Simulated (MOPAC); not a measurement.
# PM6-ORG run of C6H4O5 (SMILES CC(=O)OC1=CC(=O)OC1=O)

What is the vertical ionisation energy of C6H4O5 at PM6-ORG? 

Program for the calculation: MOPAC 23.2.5.

5 further runs of the same task are left out: 1 that didn't finish, 4 set aside as unsound or not needed.

### Step 1. The molecule

C6H4O5: 15 atoms, total charge 0, spin state singlet. SMILES: `CC(=O)OC1=CC(=O)OC1=O`. The shape was relaxed beforehand at PM6-ORG. This is one conformer, not always the lowest.

Bond lengths: C1–C2 1.498 Å, C2–O3 1.192 Å, C2–O4 1.394 Å, O4–C5 1.336 Å, C5–C6 1.341 Å, C6–C7 1.494 Å, C7–O8 1.184 Å, C7–O9 1.410 Å, C5–C10 1.540 Å, O9–C10 1.372 Å, C10–O11 1.184 Å, C1–H12 1.101 Å, C1–H13 1.102 Å, C1–H14 1.101 Å, C6–H15 1.081 Å. Some angles: C1–C2–O3 132.4°, C1–C2–O4 106.4°, O3–C2–O4 121.2°, C2–O4–C5 122.2°, O4–C5–C6 128.8°, O4–C5–C10 122.1°, C6–C5–C10 108.8°, C5–C6–C7 108.4°, C6–C7–O8 134.6°, C6–C7–O9 106.0°.

### Step 2. Vibrational wavenumbers at PM6-ORG

mol.mop

```
PM6-ORG FORCE SINGLET THERMO AUX(PRECISION=9) THREADS=1


C     -0.787552 +1     0.255623 +1    -2.773246 +1
C     -0.129788 +1    -0.392736 +1    -1.594169 +1
O      0.327769 +1    -1.480166 +1    -1.427239 +1
O     -0.081111 +1     0.571934 +1    -0.589623 +1
C      0.226861 +1     0.268802 +1     0.674986 +1
C      1.024994 +1     0.929715 +1     1.526391 +1
C      0.927653 +1     0.277355 +1     2.866720 +1
O      1.423409 +1     0.471968 +1     3.924730 +1
O      0.019013 +1    -0.789449 +1     2.714311 +1
C     -0.466262 +1    -0.877986 +1     1.433532 +1
O     -1.269073 +1    -1.669296 +1     1.070431 +1
H     -0.478498 +1     1.301221 +1    -2.923784 +1
H     -1.881535 +1     0.258186 +1    -2.644271 +1
H     -0.552023 +1    -0.303907 +1    -3.691723 +1
H      1.657262 +1     1.788928 +1     1.352949 +1
```

Run with:

```
$ mopac mol.mop
```

mol.out:

```text
MOPAC v23.2.5
PM6-ORG CALCULATION RESULTS
[...]
           Empirical Formula: C6 H4 O5  =    15 atoms
      MOLECULAR POINT GROUP   :   C1
[...]
 DIPOLE           X         Y         Z       TOTAL
 POINT-CHG.    -5.833    -0.520     2.730     6.461
 HYBRID         0.114     0.074    -0.175     0.222
 SUM           -5.718    -0.446     2.555     6.279
          GRADIENT NORM =   0.03432
[...]
          ZERO POINT ENERGY      56.798 KCAL/MOL
[...]
 FREQUENCY            57.06         C  1 -- H 14         +26.4% (907.8%)      0.4%
[...]
 FREQUENCY            66.36         C  1 -- C  2         +20.1% (618.9%)      0.0%
[...]
 FREQUENCY          2656.18         C  1 -- H 14         +34.1% ( 60.1%)     87.2%
[...]
 FREQUENCY          2833.06         C  1 -- H 13         +60.5% ( 78.5%)     98.8%
[...]
 FREQUENCY          2836.27         C  1 -- H 12         +61.4% ( 79.1%)     98.8%
[...]
 FREQUENCY          2964.54         C  6 -- H 15         +96.6% ( 99.9%)    100.0%
[...]
   TEMP. (K)   PARTITION FUNCTION   H.O.F.    ENTHALPY  HEAT CAPACITY ENTROPY
                                   KCAL/MOL   CAL/MOLE    CAL/K/MOL  CAL/K/MOL
 298.00  VIB.     0.1675D+04                  4739.8533    30.4116    30.6579
         ROT.     0.8056D+06                   888.2803     2.9808    30.0054
         INT.     0.1349D+10                  5628.1336    33.3924    60.6633
         TRA.     0.1885D+28                  1480.4672     4.9680    41.0431
         TOT.                     -172.817    7108.6008    38.3604   101.7064
 200.00  VIB.     0.1158D+03                  2202.5881    21.2326    20.4551
         ROT.     0.4429D+06                   596.1613     2.9808    28.8168
[...]
           FORCE CONSTANT IN CARTESIAN COORDINATES (Millidynes/A)
    ATOM   CHEMICAL       X               Y               Z
   NUMBER   SYMBOL  FORCE CONSTANT  FORCE CONSTANT  FORCE CONSTANT
      1       C        7.649851        7.633851        7.117148
      2       C       12.505039       10.849486        2.536562
      3       O        6.984966        8.664349        0.446256
      4       O        7.124763        5.944092        0.884007
      5       C       11.306333        7.845310        6.312849
      6       C        7.910388        7.804755        8.737394
      7       C       13.826998        7.340194        4.538544
      8       O       10.036350        5.072518        1.022250
      9       O        5.611955        3.420985        4.185018
     10       C        5.980954        8.795783       10.852744
[...]
 * JOB ENDED NORMALLY *
[...]
```

Run time: 0.79 s. Hardware: 1 thread of AMD EPYC 7R43 (Zen 3), shared host.

### Step 3. The doublet cation: a single-point energy at PM6-ORG

run.mop

```
pm6-org 1scf disp doublet uhf charge=1 threads=1 aux(precision=6)
C6H4O5

C     -0.787552 1     0.255623 1    -2.773246 1
C     -0.129788 1    -0.392736 1    -1.594169 1
O      0.327769 1    -1.480166 1    -1.427239 1
O     -0.081111 1     0.571934 1    -0.589623 1
C      0.226861 1     0.268802 1     0.674986 1
C      1.024994 1     0.929715 1     1.526391 1
C      0.927653 1     0.277355 1     2.866720 1
O      1.423409 1     0.471968 1     3.924730 1
O      0.019013 1    -0.789449 1     2.714311 1
C     -0.466262 1    -0.877986 1     1.433532 1
O     -1.269073 1    -1.669296 1     1.070431 1
H     -0.478498 1     1.301221 1    -2.923784 1
H     -1.881535 1     0.258186 1    -2.644271 1
H     -0.552023 1    -0.303907 1    -3.691723 1
H      1.657262 1     1.788928 1     1.352949 1
```

Run with:

```
$ mopac run.mop
```

run.out (excerpt; [...] marks lines left out):

```text
MOPAC v23.2.5
PM6-ORG CALCULATION RESULTS
[...]
           Empirical Formula: C6 H4 O5  =    15 atoms
      MOLECULAR POINT GROUP   :   C1
[...]
     SCF FIELD WAS ACHIEVED
[...]
                              SUM =         72.67658 KCAL/MOL = FINAL HEAT OF FORMATION
          TOTAL ENERGY            =      -2247.30187 EV
          ELECTRONIC ENERGY       =      -9914.27534 EV
          CORE-CORE REPULSION     =       7666.97347 EV
          COSMO AREA              =        168.85 SQUARE ANGSTROMS
          COSMO VOLUME            =        161.13 CUBIC ANGSTROMS
          IONIZATION POTENTIAL    =         16.704949 EV
          ALPHA SOMO LUMO (EV)    =        -16.803 -7.560
          BETA  SOMO LUMO (EV)    =        -16.705 -9.872
          NO. OF ALPHA ELECTRONS  =         29
          NO. OF BETA  ELECTRONS  =         28
          MOLECULAR WEIGHT        =        156.0946         POINT GROUP:  C1
[...]
                             CARTESIAN COORDINATES
   1    C       -0.787552000     0.255623000    -2.773246000
[...]
              NET ATOMIC CHARGES AND DIPOLE CONTRIBUTIONS
  ATOM NO.   TYPE          CHARGE      No. of ELECS.   s-Pop       p-Pop
    1          C          -0.230700        4.2307     0.99719     3.23351
    2          C           0.756755        3.2432     1.07812     2.16512
    3          O          -0.380958        6.3810     1.91602     4.46494
    4          O          -0.389684        6.3897     1.88987     4.49981
    5          C           0.329519        3.6705     1.11959     2.55089
    6          C          -0.018468        4.0185     1.12485     2.89362
    7          C           0.691332        3.3087     1.02385     2.28482
    8          O          -0.232964        6.2330     1.91315     4.31981
    9          O          -0.493986        6.4940     1.91345     4.58054
   10          C           0.680278        3.3197     1.03367     2.28605
   11          O          -0.280647        6.2806     1.91285     4.36780
   12          H           0.128055        0.8719     0.87194
[...]
 DIPOLE           X         Y         Z       TOTAL
 POINT-CHG.     0.802     5.243    -4.475     6.939
 HYBRID         0.080     0.078     0.014     0.112
 SUM            0.882     5.321    -4.461     6.999
[...]
                    (S**2)  =    0.782695
[...]
 * JOB ENDED NORMALLY *
[...]
```

Run time: 0.1 s. Hardware: 1 thread of AMD EPYC 7R43 (Zen 3), shared host.

### Step 4. Results

At PM6-ORG:

| quantity | value |
| --- | --- |
| run 2, PM6-ORG: heat of formation | -172.8 kcal/mol |
| run 2, PM6-ORG: lowest harmonic wavenumber | 57 cm⁻¹ |
| run 2, PM6-ORG: highest harmonic wavenumber | 2965 cm⁻¹ |
| run 2, PM6-ORG: zero-point energy | 237.6 kJ/mol |
| doublet cation: total energy | -82.58682 Eh |
| doublet cation: HOMO energy (over α and β) | -16.70 eV |
| doublet cation: LUMO energy (over α and β) | -9.87 eV |
| doublet cation: dispersion energy | -105.78 kJ/mol |
| doublet cation: heat of formation | 72.7 kcal/mol |
| doublet cation: ⟨S²⟩ | 0.783 |
| vertical ionisation energy (to the doublet cation) | 10.646 eV |

In words: The vertical ionisation energy comes to 10.65 eV (245 kcal/mol). All 39 modes (run 2, PM6-ORG) are real, so the shape is a minimum at this level.
